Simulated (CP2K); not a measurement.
# AM1 run of AlSiH3OF (SMILES [F][Al][O][SiH3]), part 2 of 2

CP2K 2026.2.

### 3 The singlet cation, same level

calc.inp reads:

```
&GLOBAL
   PROJECT_NAME calc
   RUN_TYPE ENERGY
   PRINT_LEVEL MEDIUM
&END
&FORCE_EVAL
   METHOD Quickstep
   &DFT
      CHARGE 1
      &QS
         METHOD AM1
         EPS_DEFAULT 1.0E-10
         &SE
            &COULOMB
               CUTOFF [angstrom] 50
               RC_RANGE [angstrom] 0
            &END
            &EXCHANGE
               CUTOFF [angstrom] 50
               RC_RANGE [angstrom] 0
            &END
         &END
      &END
      &POISSON
         PERIODIC NONE
         POISSON_SOLVER ANALYTIC
      &END
      &SCF
         SCF_GUESS ATOMIC
         EPS_SCF 1.0E-07
         MAX_SCF 50
         &OT
            MINIMIZER DIIS
            PRECONDITIONER FULL_ALL
         &END
         &OUTER_SCF
            EPS_SCF 1.0E-07
            MAX_SCF 10
         &END
      &END
      &PRINT
         &MOMENTS
            PERIODIC F
            REFERENCE COM
            MAX_MOMENT 1
         &END
         &MO_CUBES
            NLUMO 1
            NHOMO -1
            WRITE_CUBE F
         &END
         &HIRSHFELD OFF
         &END
      &END
   &END
   &SUBSYS
      &CELL
         ABC 18.2 20.9 19.1
         PERIODIC NONE
      &END
      &COORD
         F      9.226050     7.988400    11.088800
         Al     8.167650     8.852400    10.161700
         O      8.503650    10.445200     9.763900
         Si     8.728750    11.989300     9.294600
         H      8.021550    12.240600     8.011200
         H      8.192850    12.911600    10.329300
         H     10.178450    12.255200     9.106900
      &END
   &END
&END
```

Command:

```
$ OMP_NUM_THREADS=1 cp2k.psmp calc.inp > calc.out
```

Standard output:

```text
CP2K| version string:                                       CP2K version 2026.2
 CP2K| Input file name                                                  calc.inp

 GLOBAL| Basis set file name                                           BASIS_SET
 GLOBAL| Potential file name                                           POTENTIAL
 GLOBAL| Coordinate file name                                      __STD_INPUT__
 GLOBAL| Method name                                                        CP2K
 GLOBAL| Project name                                                       calc
 GLOBAL| Run type                                                         ENERGY
 GLOBAL| FFT library                                                       FFTW3
 GLOBAL| Diagonalization library                                       ScaLAPACK
 GLOBAL| Global print level                                               MEDIUM
 GLOBAL| Total number of message passing processes                             1
 GLOBAL| Number of threads for this process                                    1
 GLOBAL| CPU model name                                 Intel(R) Xeon(R) 6975P-C

 CELL| Volume [angstrom^3]:                                          7265.258000
 CELL| Vector a [angstrom]:      18.200     0.000     0.000   |a| =    18.200000
 CELL| Vector b [angstrom]:       0.000    20.900     0.000   |b| =    20.900000
 CELL| Vector c [angstrom]:       0.000     0.000    19.100   |c| =    19.100000
 CELL| Angle (b,c), alpha [degree]:                                    90.000000
 CELL| Angle (a,c), beta  [degree]:                                    90.000000
 CELL| Angle (a,b), gamma [degree]:                                    90.000000
 CELL| Numerically orthorhombic:                                             YES
 CELL| Periodicity                                                          NONE

 GENERATE|  Preliminary Number of Bonds generated:                             0
 GENERATE|  Achieved consistency in connectivity generation.

                                   2008 - 2015

 SEMIEMPIRICAL|                             Coulomb Integral cutoff/taper values
 SEMIEMPIRICAL| Cutoff [a.u.]                                             94.486
 SEMIEMPIRICAL| Taper  [a.u.]                                             94.486
 SEMIEMPIRICAL| Range  [a.u.]                                              0.000

 SEMIEMPIRICAL|                            Exchange Integral cutoff/taper values
 SEMIEMPIRICAL| Cutoff [a.u.]                                             94.486
 SEMIEMPIRICAL| Taper  [a.u.]                                             94.486
 SEMIEMPIRICAL| Range  [a.u.]                                              0.000

 ATOMIC KIND INFORMATION

  1. Atomic kind: F                                     Number of atoms:       1

     Orbital Basis Set                                           Fluorine_STO-6G

       Number of orbital shell sets:                                           2
       Number of orbital shells:                                               2
       Number of primitive Cartesian functions:                               12
       Number of Cartesian basis functions:                                    4
       Number of spherical basis functions:                                    4
       Norm type:                                                              2

     AE Potential information for                                       Fluorine
       Gaussian exponent of the core charge distribution:               3.858025
       Electronic configuration (s p d ...):                       2   5   0   0

  2. Atomic kind: Al                                    Number of atoms:       1

     Orbital Basis Set                                          Aluminium_STO-6G

       Number of orbital shell sets:                                           2
       Number of orbital shells:                                               2
       Number of primitive Cartesian functions:                               12
       Number of Cartesian basis functions:                                    4
       Number of spherical basis functions:                                    4
       Norm type:                                                              2

     AE Potential information for                                      Aluminium
       Gaussian exponent of the core charge distribution:               1.436369
       Electronic configuration (s p d ...):                       2   1   0   0

  3. Atomic kind: O                                     Number of atoms:       1

     Orbital Basis Set                                             Oxygen_STO-6G

       Number of orbital shell sets:                                           2
       Number of orbital shells:                                               2
       Number of primitive Cartesian functions:                               12
       Number of Cartesian basis functions:                                    4
       Number of spherical basis functions:                                    4
       Norm type:                                                              2

     AE Potential information for                                         Oxygen
       Gaussian exponent of the core charge distribution:               3.753049
       Electronic configuration (s p d ...):                       2   4   0   0

  4. Atomic kind: Si                                    Number of atoms:       1

     Orbital Basis Set                                            Silicon_STO-6G

       Number of orbital shell sets:                                           2
       Number of orbital shells:                                               2
       Number of primitive Cartesian functions:                               12
       Number of Cartesian basis functions:                                    4
       Number of spherical basis functions:                                    4
       Norm type:                                                              2

     AE Potential information for                                        Silicon
       Gaussian exponent of the core charge distribution:               1.623245
       Electronic configuration (s p d ...):                       2   2   0   0

  5. Atomic kind: H                                     Number of atoms:       3

     Orbital Basis Set                                           Hydrogen_STO-6G

       Number of orbital shell sets:                                           1
       Number of orbital shells:                                               1
       Number of primitive Cartesian functions:                                6
       Number of Cartesian basis functions:                                    1
       Number of spherical basis functions:                                    1
       Norm type:                                                              2

     AE Potential information for                                       Hydrogen
       Gaussian exponent of the core charge distribution:              12.500000
       Electronic configuration (s p d ...):                       1   0   0   0

 MOLECULE KIND INFORMATION

 All atoms are their own molecule, skipping detailed information

 TOTAL NUMBERS AND MAXIMUM NUMBERS

  Total number of            - Atomic kinds:                                   5
                             - Atoms:                                          7
                             - Shell sets:                                    11
                             - Shells:                                        11
                             - Primitive Cartesian functions:                 66
                             - Cartesian basis functions:                     19
                             - Spherical basis functions:                     19

  Maximum angular momentum of the orbital basis functions:                     1

 MODULE QUICKSTEP: ATOMIC COORDINATES IN ANGSTROM

   Atom Kind Element         X             Y             Z       Z(eff)     Mass
      1    1 F     9      9.226050      7.988400     11.088800   7.0000  18.9984
      2    2 Al   13      8.167650      8.852400     10.161700   3.0000  26.9815
      3    3 O     8      8.503650     10.445200      9.763900   6.0000  15.9994
      4    4 Si   14      8.728750     11.989300      9.294600   4.0000  28.0855
      5    5 H     1      8.021550     12.240600      8.011200   1.0000   1.0079
      6    5 H     1      8.192850     12.911600     10.329300   1.0000   1.0079
      7    5 H     1     10.178450     12.255200      9.106900   1.0000   1.0079

 SCF PARAMETERS         Density guess:                                    ATOMIC
                        --------------------------------------------------------
                        max_scf:                                              50
                        max_scf_history:                                       0
                        max_diis:                                              4
                        --------------------------------------------------------
                        eps_scf:                                        1.00E-07
                        eps_scf_history:                                0.00E+00
                        eps_diis:                                       0.00E+00
                        eps_eigval:                                     1.00E-05
                        --------------------------------------------------------
                        level_shift [a.u.]:                             0.000000
                        --------------------------------------------------------
                        Outer loop SCF in use
                        No variables optimised in outer loop
                        eps_scf                                         1.00E-07
                        max_scf                                               10
                        No outer loop optimization
                        step_size                                       5.00E-01

 PW_GRID| Information for grid number                                          1
 PW_GRID| Cutoff [a.u.]                                                      1.0
 PW_GRID| spherical cutoff:                                                   NO
 PW_GRID|   Bounds   1             -7       7                Points:          15
 PW_GRID|   Bounds   2             -9       8                Points:          18
 PW_GRID|   Bounds   3             -9       8                Points:          18
 PW_GRID| Volume element (a.u.^3)   10.09         Volume (a.u.^3)     49028.3918
 PW_GRID| Grid span                                                    FULLSPACE

 POISSON| Solver                                                        ANALYTIC
 POISSON| Periodicity                                                       NONE

 Extrapolation method: initial_guess

 Number of electrons:                                                         22
 Number of occupied orbitals:                                                 11
 Number of molecular orbitals:                                                11

 Number of orbital functions:                                                 19
 Number of independent orbital functions:                                     19

 SCF WAVEFUNCTION OPTIMIZATION

  ----------------------------------- OT ---------------------------------------
  Minimizer      : DIIS                : direct inversion
                                         in the iterative subspace
                                         using   7 DIIS vectors
                                         safer DIIS on
  Preconditioner : FULL_ALL            : diagonalization, state selective
  Precond_solver : DEFAULT
  stepsize       :    0.15000000                  energy_gap     :    0.08000000
  eps_taylor     :   0.10000E-15                  max_taylor     :             4
  ----------------------------------- OT ---------------------------------------

  Step     Update method      Time    Convergence         Total energy    Change
  ------------------------------------------------------------------------------
     1 OT DIIS     0.15E+00    0.0     0.46626051       -31.7907987552 -3.18E+01
     2 OT DIIS     0.15E+00    0.0     0.27424972       -33.6713259616 -1.88E+00
     3 OT DIIS     0.15E+00    0.0     0.16606802       -34.9286692208 -1.26E+00
[... 46 lines of this table left out ...]
    50 OT DIIS     0.15E+00    0.0     0.00000176       -35.8007100151 -2.86E-10

  Leaving inner SCF loop after reaching    50 steps.

  Core-core repulsion energy [eV]:                           1079.10739866905146
  Core Hamiltonian energy [eV]:                             -1603.56823440626385
  Two-electron integral energy [eV]:                         -899.45205364071194
  Electronic energy [eV]:                                   -2053.29426122661971

  Total energy [eV]:                                         -974.18686255756836

  Atomic reference energy [eV]:                               976.32912774315673
  Heat of formation [kcal/mol]:                                49.40181269497000

  outer SCF iter =    1 RMS gradient =   0.18E-05 energy =        -35.8007100151

  ----------------------------------- OT ---------------------------------------
  Minimizer      : DIIS                : direct inversion
                                         in the iterative subspace
                                         using   7 DIIS vectors
                                         safer DIIS on
  Preconditioner : FULL_ALL            : diagonalization, state selective
  Precond_solver : DEFAULT
  stepsize       :    0.15000000                  energy_gap     :    0.08000000
  eps_taylor     :   0.10000E-15                  max_taylor     :             4
  ----------------------------------- OT ---------------------------------------

  Step     Update method      Time    Convergence         Total energy    Change
  ------------------------------------------------------------------------------
     1 OT DIIS     0.15E+00    0.0     0.00000400       -35.8007100153 -1.72E-10
     2 OT DIIS     0.15E+00    0.0     0.00000242       -35.8007100157 -4.01E-10
     3 OT DIIS     0.15E+00    0.0     0.00000058       -35.8007100159 -2.43E-10
     4 OT DIIS     0.15E+00    0.0     0.00000017       -35.8007100159 -1.67E-11
     5 OT DIIS     0.15E+00    0.0     0.00000005       -35.8007100159 -1.41E-12

  *** SCF run converged in     5 steps ***

  Core-core repulsion energy [eV]:                           1079.10739866905146
  Core Hamiltonian energy [eV]:                             -1603.56784709012368
  Two-electron integral energy [eV]:                         -899.45282831834004
  Electronic energy [eV]:                                   -2053.29426124929341

  Total energy [eV]:                                         -974.18686258024218

  Atomic reference energy [eV]:                               976.32912774315673
  Heat of formation [kcal/mol]:                                49.40181217210002

  outer SCF iter =    2 RMS gradient =   0.54E-07 energy =        -35.8007100159
  outer SCF loop converged in   2 iterations or   55 steps

 POPULATION ANALYSIS

  # Atom   Element   Kind        Atomic population                    Net charge
       1      F         1                 7.261220                     -0.261220
       2      Al        2                 1.563255                      1.436745
       3      O         3                 6.755141                     -0.755141
       4      Si        4                 2.861583                      1.138417
       5      H         5                 1.201192                     -0.201192
       6      H         5                 1.187824                     -0.187824
       7      H         5                 1.169784                     -0.169784
 # Total charge                          22.000000                      1.000000

 SE_DIPOLE| Dipole type                                             non-periodic
 SE_DIPOLE| Moment [a.u.]           1.63853513       1.56873816       0.36701679
 SE_DIPOLE| Moment [Debye]          4.16474049       3.98733431       0.93286355
 SE_DIPOLE| Derivative [a.u.]       0.00000000       0.00000000       0.00000000

 *** WARNING in qs_scf_post_se.F:140 :: Printing of MO cube files not ***
 *** implemented for Semi-Empirical method.                           ***

 ENERGY| Total FORCE_EVAL ( QS ) energy [hartree]            -35.800710015912038

 MEMORY| Estimated peak process memory [MiB]                                 188

 -------------------------------------------------------------------------------
 ----                             MULTIGRID INFO                            ----
 -------------------------------------------------------------------------------
 total grid count     :          2970              cutoff [a.u.]            1.00

 -------------------------------------------------------------------------------
 -                                                                             -
 -                                T I M I N G                                  -
 -                                                                             -
 -------------------------------------------------------------------------------
 SUBROUTINE                       CALLS  ASD         SELF TIME        TOTAL TIME
                                MAXIMUM       AVERAGE  MAXIMUM  AVERAGE  MAXIMUM
 CP2K                                 1  1.0    0.003    0.003    0.316    0.316
 qs_energies                          1  2.0    0.000    0.000    0.309    0.309
 scf_env_do_scf                       1  3.0    0.000    0.000    0.307    0.307
 scf_env_do_scf_inner_loop           55  4.0    0.002    0.002    0.300    0.300
 qs_scf_new_mos                      55  5.0    0.000    0.000    0.273    0.273
 qs_scf_loop_do_ot                   55  6.0    0.000    0.000    0.273    0.273
 ot_scf_mini                         55  7.0    0.000    0.000    0.261    0.261
 dbcsr_multiply_generic            1185 10.3    0.014    0.014    0.234    0.234
 ot_mini                             55  8.0    0.000    0.000    0.173    0.173
 qs_ot_get_derivative                55  9.0    0.000    0.000    0.137    0.137
 make_m2s                          2370 11.3    0.008    0.008    0.115    0.115
 qs_ot_get_derivative_diag           49 10.0    0.000    0.000    0.099    0.099
 make_images                       2370 12.3    0.016    0.016    0.071    0.071
 qs_ot_get_p                         57  7.9    0.000    0.000    0.066    0.066
 multiply_cannon                   1185 11.3    0.029    0.029    0.053    0.053
 -------------------------------------------------------------------------------

 -------------------------------------------------------------------------------
```

It took 1.2 s on 1 thread of Intel Xeon 6975P-C (Granite Rapids), shared host; peak memory 0.19 GiB.

### 4 Outcome

What follows sums up all 2 parts.

Level: AM1.

| quantity | value |
| --- | --- |
| doublet AlSiH3OF: total energy | -36.10768 Eh |
| doublet AlSiH3OF: dipole moment | 1.16 D |
| doublet AlSiH3OF: HOMO energy (highest over α and β) | -8.57 eV |
| doublet AlSiH3OF: LUMO energy (lowest over α and β) | -1.28 eV |
| doublet AlSiH3OF: heat of formation | -143.2 kcal/mol |
| singlet cation: total energy | -35.80071 Eh |
| singlet cation: heat of formation | 49.4 kcal/mol |
| vertical ionisation energy (to the singlet cation) | 8.353 eV |

Removing an electron at fixed nuclei costs 8.35 eV (806 kJ/mol). Only the singlet of the ionised species was computed; a triplet could lie lower.
